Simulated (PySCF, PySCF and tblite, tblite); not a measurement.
# C6H10N2: conformers and averaged spectra, part 2 of 2

PySCF and tblite. Atoms count from 0.

## Step 5: Averages: properties at CAM-B3LYP/pcSseg-1 in benzene

Job settings and geometry (Å):

```
{"job": {"study": "conf", "smiles": "CCn1cnc(C)c1", "search": {"seed": 9638, "n_embed": 60, "ff_keep": 14, "window": 1.5, "nmax": 6, "temps": [100, 220, 250, 273.15, 298.15], "t_ref": 298.15, "order": 0.0005, "w0": 50.0}, "level": {"nmr": {"xc": "CAM-B3LYP", "basis": "pcSseg-1", "solvent": "benzene"}, "j": {"xc": "B3LYP", "basis": {"default": "6-31G*", "H": "pcJ-1"}, "nuclei": ["H", "F", "P", "Si", "B"]}}, "kind": "conf"}, "charge": 0, "multiplicity": 1}
C     -2.576173     0.627157    -0.190428
C     -1.807817    -0.568713     0.370221
N     -0.421527    -0.527170    -0.008553
C      0.156486    -1.113566    -1.081362
N      1.424413    -0.829112    -1.179094
C      1.707006    -0.007717    -0.126949
C      3.073998     0.532610     0.101785
C      0.569475     0.191503     0.606084
H     -3.618093     0.577495     0.114273
H     -2.527537     0.630936    -1.276868
H     -2.147636     1.556856     0.176632
H     -2.238329    -1.500279    -0.007887
H     -1.872455    -0.573662     1.462654
H     -0.382042    -1.746498    -1.758981
H      3.387854     1.131042    -0.751767
H      3.090682     1.148761     0.997265
H      3.784440    -0.284379     0.213971
H      0.388496     0.761053     1.494942
```

Standard output:

```text
conformer  sym    E(xTB)   E(DFT)   G(298.15 K)  weight  dipole/D
    1     C1      0.000    0.000    0.000   1.0000    4.453

mean shielding (ppm) by class
class atoms           100 K      220 K      250 K   273.15 K   298.15 K
  0 C  0            162.862    162.862    162.862    162.862    162.862
  1 C  1             140.88     140.88     140.88     140.88     140.88
  2 N  2             61.129     61.129     61.129     61.129     61.129
  3 C  3             41.342     41.342     41.342     41.342     41.342
  4 N  4            -39.877    -39.877    -39.877    -39.877    -39.877
  5 C  5             36.231     36.231     36.231     36.231     36.231
  6 C  6            169.115    169.115    169.115    169.115    169.115
  7 C  7             62.196     62.196     62.196     62.196     62.196
  8 H  8,9,10        30.385     30.385     30.385     30.385     30.385
  9 H  11,12         27.815     27.815     27.815     27.815     27.815
 10 H  13            24.552     24.552     24.552     24.552     24.552
 11 H  14,15,16      29.429     29.429     29.429     29.429     29.429
 12 H  17            25.059     25.059     25.059     25.059     25.059
```

It took 1.8 min on 1 thread of Arm Neoverse N1, shared host. This counts the runs that the step sums up.

The search (ETKDG and KDG, MMFF94s, GFN2-xTB) embedded 60 structures, kept 1 distinct ones after the force field and 1 after xTB; 1 was carried on (window 1.5 kcal/mol at the search's own energies). Energies: CAM-B3LYP/pcSseg-1 in benzene with D3(BJ).

The conformers at 298 K:

```
no.  group  mirror pair  ΔE xTB  ΔE DFT    ΔG  weight (%)  μ (D)  C0–C1–N2–C3 (°)     A, B, C (GHz)
  1     C1          yes    0.00    0.00  0.00       100.0   4.45              -93  5.29, 1.30, 1.15
```

Energies in kcal/mol. ΔG holds xTB vibrations and rotation, symmetry numbers and mirror pairs.

Shifts against references run at the same level (13C TMS 185.5, 1H TMS 31.77 ppm of shielding), by class of atoms, at 298 K:

```
        atoms                                              environment    average
           C5      substituted aromatic carbon next to a ring nitrogen      149.3
           C3                 aromatic CH between two ring heteroatoms      144.1
           C7                      aromatic CH next to a ring nitrogen      123.3
           C1                                      sp3 CH2 bonded to N       44.6
           C0                                            methyl carbon       22.6
           C6                        methyl carbon on an aromatic ring       16.4
          H13  hydrogen on an aromatic CH between two ring heteroatoms       7.22
          H17       hydrogen on an aromatic CH next to a ring nitrogen       6.71
     H11, H12                       hydrogen on an sp3 CH2 bonded to N       3.95
H14, H15, H16          hydrogen on a methyl carbon on an aromatic ring       2.34
  H8, H9, H10                              hydrogen on a methyl carbon       1.38
           N4                       pyridine-type nitrogen of an azole  -39.9 (σ)
           N2                               pyrrole-type ring nitrogen   61.1 (σ)
```

Couplings (Hz, B3LYP/6-31G*+pcJ-1; one pair named for each class), from conformers that hold 100 % of the weight:

```
   pair  bonds  average
H14–H15      2    -14.9
H11–H12      2    -14.0
  H8–H9      2    -14.0
 H8–H11      3      7.2
H14–H17      4     -1.3
H13–H17      4      0.9
```

Effective distances for nuclear Overhauser effects, ⟨r⁻⁶⟩^(−1/6) over all pairs of two classes (Å): H8···H11 2.61; H11···H13 2.83; H11···H17 2.90; H14···H17 3.18; H8···H17 3.42; H8···H13 3.69.

## Step 6: Shieldings, conformer 1: X3LYP/pcSseg-1 in cyclohexane

Job settings and geometry (Å):

```
{"job": {"xc": "X3LYP", "basis": "pcSseg-1", "solvent": "cyclohexane", "scf": {"conv": 1e-06}, "kind": "nmr", "pop": false}, "charge": 0, "multiplicity": 1}
C     -2.576173     0.627157    -0.190428
C     -1.807817    -0.568713     0.370221
N     -0.421527    -0.527170    -0.008553
C      0.156486    -1.113566    -1.081362
N      1.424413    -0.829112    -1.179094
C      1.707006    -0.007717    -0.126949
C      3.073998     0.532610     0.101785
C      0.569475     0.191503     0.606084
H     -3.618093     0.577495     0.114273
H     -2.527537     0.630936    -1.276868
H     -2.147636     1.556856     0.176632
H     -2.238329    -1.500279    -0.007887
H     -1.872455    -0.573662     1.462654
H     -0.382042    -1.746498    -1.758981
H      3.387854     1.131042    -0.751767
H      3.090682     1.148761     0.997265
H      3.784440    -0.284379     0.213971
H      0.388496     0.761053     1.494942
```

Standard output:

```text
final grid: 142952 points
cycle   1  E = -343.9001506603  dE =  1.301e+00  |g| = 5.051e-01  |ddm| = 3.822e+00
cycle   2  E = -343.8310468310  dE =  6.910e-02  |g| = 7.615e-01  |ddm| = 1.190e+00
cycle   3  E = -343.9614440531  dE = -1.304e-01  |g| = 1.545e-01  |ddm| = 7.279e-01
cycle   4  E = -343.9664859885  dE = -5.042e-03  |g| = 4.091e-02  |ddm| = 1.414e-01
cycle   5  E = -343.9668366104  dE = -3.506e-04  |g| = 1.379e-02  |ddm| = 4.392e-02
cycle   6  E = -343.9668768095  dE = -4.020e-05  |g| = 4.099e-03  |ddm| = 1.287e-02
cycle   7  E = -343.9668804749  dE = -3.665e-06  |g| = 7.466e-04  |ddm| = 3.316e-03
cycle   8  E = -343.9668806075  dE = -1.326e-07  |g| = 1.484e-04  |ddm| = 7.963e-04
converged SCF energy = -343.9668806075

GIAO shielding tensors (ppm)
atom      isotropic    diamagn.    paramagn.     s11        s22        s33       span
  0 C      159.382     246.411     -87.030    142.929    152.602    182.615     39.687
  1 C      137.056     243.693    -106.637    114.475    130.704    165.989     51.514
  2 N       57.775     334.094    -276.319    -40.423     55.059    158.690    199.113
  3 C       42.143     253.867    -211.725    -27.584     55.215     98.797    126.380
  4 N      -42.840     337.641    -380.481   -239.024   -109.586    220.089    459.113
  5 C       35.133     264.293    -229.160    -38.536     25.558    118.378    156.914
  6 C      165.652     244.944     -79.292    154.625    157.483    184.847     30.222
  7 C       62.160     255.722    -193.562    -13.033     76.980    122.533    135.566
  8 H       30.535      27.533       3.003     26.880     27.018     37.709     10.830
  9 H       30.453      30.409       0.044     26.488     29.585     35.287      8.799
 10 H       30.271      31.158      -0.887     25.893     29.988     34.931      9.037
 11 H       27.831      29.788      -1.957     23.125     27.752     32.615      9.490
 12 H       27.811      30.428      -2.617     23.177     27.509     32.748      9.571
 13 H       24.638      32.743      -8.105     20.983     25.290     27.641      6.658
 14 H       29.289      28.120       1.169     25.239     27.318     35.309     10.070
 15 H       29.753      29.565       0.188     24.948     29.412     34.897      9.949
 16 H       29.296      27.253       2.043     25.131     27.346     35.411     10.280
 17 H       25.178      35.886     -10.708     22.471     24.598     28.464      5.993
```

It took 37 s on 1 thread of Arm Neoverse N1, shared host; peak memory 1.1 GiB.

Key values: HOMO -6.10 eV, LUMO 0.69 eV; dipole 4.32 D.

## Step 7: Single-point energy, conformer 1: M06-2X/6-311G** in cyclohexane

Changed since step 6:

```diff
@@ -1,2 +1,2 @@
-{"job": {"xc": "X3LYP", "basis": "pcSseg-1", "solvent": "cyclohexane", "scf": {"conv": 1e-06}, "kind": "nmr", "pop": false}, "charge": 0, "multiplicity": 1}
+{"job": {"xc": "M06-2X", "basis": "6-311G**", "solvent": "cyclohexane", "kind": "sp"}, "charge": 0, "multiplicity": 1}
 C     -2.576173     0.627157    -0.190428
```

Standard output:

```text
coarse grid: 66040 points
cycle   1  E = -344.0466825839  dE =  1.795e+00  |g| = 4.397e-01  |ddm| = 3.334e+00
cycle   2  E = -344.0390595559  dE =  7.623e-03  |g| = 5.247e-01  |ddm| = 7.638e-01
cycle   3  E = -344.0968834177  dE = -5.782e-02  |g| = 8.255e-02  |ddm| = 4.014e-01
cycle   4  E = -344.0981449908  dE = -1.262e-03  |g| = 3.705e-02  |ddm| = 7.132e-02
cycle   5  E = -344.0984523596  dE = -3.074e-04  |g| = 6.898e-03  |ddm| = 2.909e-02
cycle   6  E = -344.0984622222  dE = -9.863e-06  |g| = 2.718e-03  |ddm| = 6.836e-03
final grid: 142952 points
cycle   7  E = -344.1001664184  dE = -7.692e-06  |g| = 3.583e-03  |ddm| = 1.056e-02
cycle   8  E = -344.1001657965  dE =  6.218e-07  |g| = 4.000e-03  |ddm| = 4.764e-03
cycle   9  E = -344.1001693357  dE = -3.539e-06  |g| = 4.988e-04  |ddm| = 2.655e-03
cycle  10  E = -344.1001693894  dE = -5.368e-08  |g| = 1.634e-04  |ddm| = 4.263e-04
cycle  11  E = -344.1001693946  dE = -5.221e-09  |g| = 6.868e-05  |ddm| = 1.511e-04
cycle  12  E = -344.1001693958  dE = -1.189e-09  |g| = 1.228e-05  |ddm| = 5.939e-05
cycle  13  E = -344.1001693959  dE = -4.241e-11  |g| = 3.990e-06  |ddm| = 1.501e-05
converged SCF energy = -344.1001693959
```

Run time: 38 s. Hardware: 1 thread of Arm Neoverse N1, shared host; peak memory 0.9 GiB.

This run: HOMO -7.35 eV, LUMO 1.78 eV; dipole 4.29 D.

## Step 8: Boltzmann average: properties at X3LYP/pcSseg-1 in cyclohexane

Job settings and geometry (Å):

```
{"job": {"study": "conf", "smiles": "CCn1cnc(C)c1", "search": {"seed": 9638, "n_embed": 60, "ff_keep": 14, "window": 1.5, "nmax": 6, "temps": [100, 220, 250, 273.15, 298.15], "t_ref": 298.15, "order": 0.0005, "w0": 50.0}, "level": {"nmr": {"xc": "X3LYP", "basis": "pcSseg-1", "solvent": "cyclohexane", "scf": {"conv": 1e-06}}, "sp": {"xc": "M06-2X", "basis": "6-311G**", "solvent": "cyclohexane"}, "change": "X3LYP/pcSseg-1; solvent cyclohexane; energies M06-2X/6-311G**; conv 1e-06", "top": 4}, "kind": "conf"}, "charge": 0, "multiplicity": 1}
C     -2.576173     0.627157    -0.190428
C     -1.807817    -0.568713     0.370221
N     -0.421527    -0.527170    -0.008553
C      0.156486    -1.113566    -1.081362
N      1.424413    -0.829112    -1.179094
C      1.707006    -0.007717    -0.126949
C      3.073998     0.532610     0.101785
C      0.569475     0.191503     0.606084
H     -3.618093     0.577495     0.114273
H     -2.527537     0.630936    -1.276868
H     -2.147636     1.556856     0.176632
H     -2.238329    -1.500279    -0.007887
H     -1.872455    -0.573662     1.462654
H     -0.382042    -1.746498    -1.758981
H      3.387854     1.131042    -0.751767
H      3.090682     1.148761     0.997265
H      3.784440    -0.284379     0.213971
H      0.388496     0.761053     1.494942
```

Standard output:

```text
conformer  sym    E(xTB)   E(DFT)   G(298.15 K)  weight  dipole/D
    1     C1      0.000    0.000    0.000   1.0000    4.294

mean shielding (ppm) by class
class atoms           100 K      220 K      250 K   273.15 K   298.15 K
  0 C  0            159.382    159.382    159.382    159.382    159.382
  1 C  1            137.056    137.056    137.056    137.056    137.056
  2 N  2             57.775     57.775     57.775     57.775     57.775
  3 C  3             42.143     42.143     42.143     42.143     42.143
  4 N  4             -42.84     -42.84     -42.84     -42.84     -42.84
  5 C  5             35.133     35.133     35.133     35.133     35.133
  6 C  6            165.652    165.652    165.652    165.652    165.652
  7 C  7              62.16      62.16      62.16      62.16      62.16
  8 H  8,9,10         30.42      30.42      30.42      30.42      30.42
  9 H  11,12         27.821     27.821     27.821     27.821     27.821
 10 H  13            24.638     24.638     24.638     24.638     24.638
 11 H  14,15,16      29.446     29.446     29.446     29.446     29.446
 12 H  17            25.178     25.178     25.178     25.178     25.178
```

Run time: 74 s. Hardware: 1 thread of Arm Neoverse N1, shared host. This counts the runs that the step sums up.

Against the first level, at 298 K (shieldings, ppm; largest changes first):

```
atoms  CAM-B3LYP/pcSseg-1 in benzene  X3LYP/pcSseg-1 in cyclohexane  change
   C1                          140.9                          137.1    -3.8
   C0                          162.9                          159.4    -3.5
   C6                          169.1                          165.7    -3.5
   N2                           61.1                           57.8    -3.4
   N4                          -39.9                          -42.8    -3.0
   C5                           36.2                           35.1    -1.1
   C3                           41.3                           42.1    +0.8
  H17                          25.06                          25.18   +0.12
  H13                          24.55                          24.64   +0.09
   C7                           62.2                           62.2    -0.0
```

Weights: from CAM-B3LYP/pcSseg-1 in benzene energies 1: 100 %; from M06-2X/6-311G** in cyclohexane energies 1: 100 % (with a dispersion term where the level has one and the same thermal terms, so they don't follow from the SCF energies alone). Times: 1.8 min and 74 s.

## Step 9: Results

The summary covers parts 1 to 2.

| quantity | value |
| --- | --- |
| conformers | 1; the first in weight is no. 1 (C1), 100 % at 298 K |
| root-mean-square dipole | 4.45 D |
| averaged 13C shifts (CAM-B3LYP/pcSseg-1 in benzene) | 149.3, 144.1, 123.3, 44.6, 22.6, 16.4 ppm |
| averaged 1H shifts (CAM-B3LYP/pcSseg-1 in benzene) | 7.22, 6.71, 3.95, 2.34, 1.38 ppm |

The search found one conformer in the window, so the averages are its own values. Going from CAM-B3LYP/pcSseg-1 in benzene to X3LYP/pcSseg-1 in cyclohexane moves C1 most, by 3.8 ppm of raw shielding.
